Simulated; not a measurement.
# BiPbCl5: a closer look at a trial structure, part 2 of 4

This session takes a relaxed cell of BiPbCl5 and sets out to repeat the electronic structure at other levels of theory.

DFT PBE, scalar-relativistic, plane waves, PAW. Earlier steps stand in the parts before.

## (4) Eigenvalues a small step from each edge (r2SCAN)

input.yaml

```yaml
crystal:
  lattice:
    - [4.3528099, 0.0, 0.0]
    - [-0.0495144, 6.0571913, 0.0]
    - [-0.0050477, -0.4210154, 9.1169327]
  atoms:
    - { symbol: Bi, position: [0.000782, 0.777993, 0.488098] }
    - { symbol: Pb, position: [0.498472, 0.819941, 0.929611] }
    - { symbol: Cl, position: [0.997717, 0.389865, 0.38305] }
    - { symbol: Cl, position: [0.997534, 0.572515, 0.746571] }
    - { symbol: Cl, position: [0.50047, 0.841178, 0.297261] }
    - { symbol: Cl, position: [0.501831, 0.007385, 0.657437] }
    - { symbol: Cl, position: [0.003196, 0.091123, 0.997973] }
basis:
  ecutwfc: 500
kpoints:
  mp_grid: { grid: [6, 4, 4] }
hamiltonian:
  xc: r2scan
scf:
  occupations: { method: gaussian, width: 0.02 }
output:
  forces: false
  stress: false
  eigenvalues: true
  eigenstates:
    kpoints:
      - [0.166667, -0.239583, -0.229167]
      - [0.180522424, -0.239740609, -0.229183067]
      - [0.152811576, -0.239425391, -0.229150933]
      - [0.166667, -0.220302361, -0.230507134]
      - [0.166667, -0.258863639, -0.227826866]
      - [0.166667, -0.239583, -0.200146902]
      - [0.166667, -0.239583, -0.258187098]
      - [0.176464264, -0.226060976, -0.230125979]
      - [0.156869736, -0.253105024, -0.228208021]
      - [0.176464264, -0.239694447, -0.208658053]
      - [0.156869736, -0.239471553, -0.249675947]
      - [0.166667, -0.22594953, -0.209594309]
      - [0.166667, -0.25321647, -0.248739691]
      - [0.174666433, -0.228542314, -0.213195242]
      - [0.158667567, -0.250623686, -0.245138758]
      - [0.0, -0.135417, 0.463542]
      - [0.013855424, -0.135574609, 0.463525933]
      - [-0.013855424, -0.135259391, 0.463558067]
      - [0.0, -0.116136361, 0.462201866]
      - [0.0, -0.154697639, 0.464882134]
      - [0.0, -0.135417, 0.492562098]
      - [0.0, -0.135417, 0.434521902]
      - [0.009797264, -0.121894976, 0.462583021]
      - [-0.009797264, -0.148939024, 0.464500979]
      - [0.009797264, -0.135528447, 0.484050947]
      - [-0.009797264, -0.135305553, 0.443033053]
      - [0.0, -0.12178353, 0.483114691]
      - [0.0, -0.14905047, 0.443969309]
      - [0.007999433, -0.124376314, 0.479513758]
      - [-0.007999433, -0.146457686, 0.447570242]
    e_range: [-5.107955, 5.107955]
checkpoint:
  read: start.run
  write: ck
  compress: false
  write_wavefunctions: false
  write_every: 100000
```

The run is started by

```console
dft run input.yaml --threads 4 --pin off --max-ram 8192MiB --backend cpu --events-out ev --progress --plain --runs-dir out
```

The program printed:

```text
[... 38 lines left out ...]
SCF 1 converged in 3 iterations: F = -29757.667755 eV  dr2 = 4.03e-9
NSCF: frozen V_eff on 30 k-points
SCF converged after 3 iterations
Free energy (F): -29757.667755 eV
Harris-Foulkes:  -29757.667755 eV  (|F-HF|=8.02e-9)
Internal energy: -29757.667755 eV  (E = F + TS)
E sigma→0 (E₀):  -29757.667755 eV
Fermi energy:    2.932407 eV
--- Per-component energies (eV) ---
  E_band       = -523.737883
  E_kinetic    = 1383.636140
  E_local      = -5324.120882  (includes V_loc(G=0)·N_el)
  E_nonlocal   = 1057.269263
  E_hartree    = 1941.992349
  E_xc         = -868.189611
  E_vxc        = -972.748749  (∫ρ·V_xc dr)
  E_paw        = -24450.574102  (= ΣΔE_a)
  E_vpaw       = -608.878985  (= ΣTr[D̂ρ^β])
  E_aug_tail   = -0.000082  (compensation charges beyond the density's cutoff)
  E_vtau       = 57.120086  (kinetic-family band-sum trace: ∫τ·v_τ [+ j·A + Jᵃ·Aᵃ] dr)
  E_ewald      = -3498.839845
  E_core_change = 1.159016  (= ΣΔE_core)
  E_smearing   = -0.000000  (= −TS)
  E_closure    = 0.000000  (closes the sum)
  Σ components = -29757.667755   (vs F -29757.667755, Δ=0.00e0)
--- Band table (eV; the first three rows and the last of 52) ---
  k-point 0: bands = ["-21.8305", "-21.8035", "-21.7558", "-21.7393", "-21.7078", "-14.7501", "-14.6451", "-14.6321", "-14.6285", "-14.6060", "-13.4625", "-12.8539", "-12.5189", "-12.2632", "-12.1942", "-7.7978", "-4.9252", "-1.8065", "-1.5041", "-1.4637", "-0.8389", "-0.5893", "-0.4322", "-0.1812", "0.0318", "0.2583", "0.2960", "0.4530", "0.5421", "0.7599", "0.8126", "1.0282", "4.9015", "5.2326", "5.6643", "6.1000", "6.4756", "7.3588", "8.8159"]
  k-point 1: bands = ["-21.8305", "-21.8035", "-21.7558", "-21.7393", "-21.7078", "-14.7492", "-14.6448", "-14.6321", "-14.6285", "-14.6060", "-13.4561", "-12.8811", "-12.5178", "-12.2434", "-12.1942", "-7.7915", "-4.9396", "-1.8667", "-1.4880", "-1.4809", "-0.7578", "-0.6766", "-0.3991", "-0.1086", "0.0396", "0.2095", "0.2558", "0.4866", "0.5797", "0.7596", "0.8293", "1.0515", "4.8189", "5.2409", "5.5989", "6.1627", "6.3953", "7.3287", "9.0646"]
  k-point 2: bands = ["-21.8305", "-21.8035", "-21.7558", "-21.7393", "-21.7078", "-14.7483", "-14.6445", "-14.6322", "-14.6285", "-14.6060", "-13.4493", "-12.9071", "-12.5173", "-12.2228", "-12.1960", "-7.7851", "-4.9542", "-1.9248", "-1.4969", "-1.4573", "-0.7507", "-0.6724", "-0.3989", "-0.0509", "0.0450", "0.1386", "0.2508", "0.5294", "0.6282", "0.7596", "0.8435", "1.0601", "4.7384", "5.2494", "5.5404", "6.1816", "6.3587", "7.2987", "9.4222"]
  k-point 51: bands = ["-21.8150", "-21.8147", "-21.7529", "-21.7461", "-21.7069", "-14.7560", "-14.7056", "-14.6384", "-14.6230", "-14.5947", "-12.8758", "-12.8221", "-12.5755", "-12.3230", "-12.0254", "-8.3118", "-5.4084", "-2.1486", "-2.1456", "-1.6382", "-1.4101", "-0.7916", "-0.6806", "-0.0148", "0.1444", "0.1516", "0.2128", "0.3746", "0.7907", "0.8125", "0.9109", "1.1179", "4.9307", "5.5117", "6.4895", "6.5049", "6.9613", "7.3984", "9.8882"]
```

It took 31 s on 4 threads of Arm Neoverse V2, shared host; peak memory 1.1 GiB.

The search puts the valence top at k = (0.167, -0.240, -0.229) and the conduction bottom at (0.000, -0.135, 0.464), 3.61 eV apart.

Curvature masses (electron masses; step 0.02 1/Å; n/a where the band is flat or the point is no extremum):

```
 carrier  band     x     y     z  [110]  [101]  [011]  [111]
    hole    32  2.54  3.77  2.34   2.92   2.78   2.46   2.65
electron    33  0.73  5.51  1.27   1.29   0.93   2.81   1.44
```

Spin-orbit coupling is left out. 

[end of part 2 of 4]
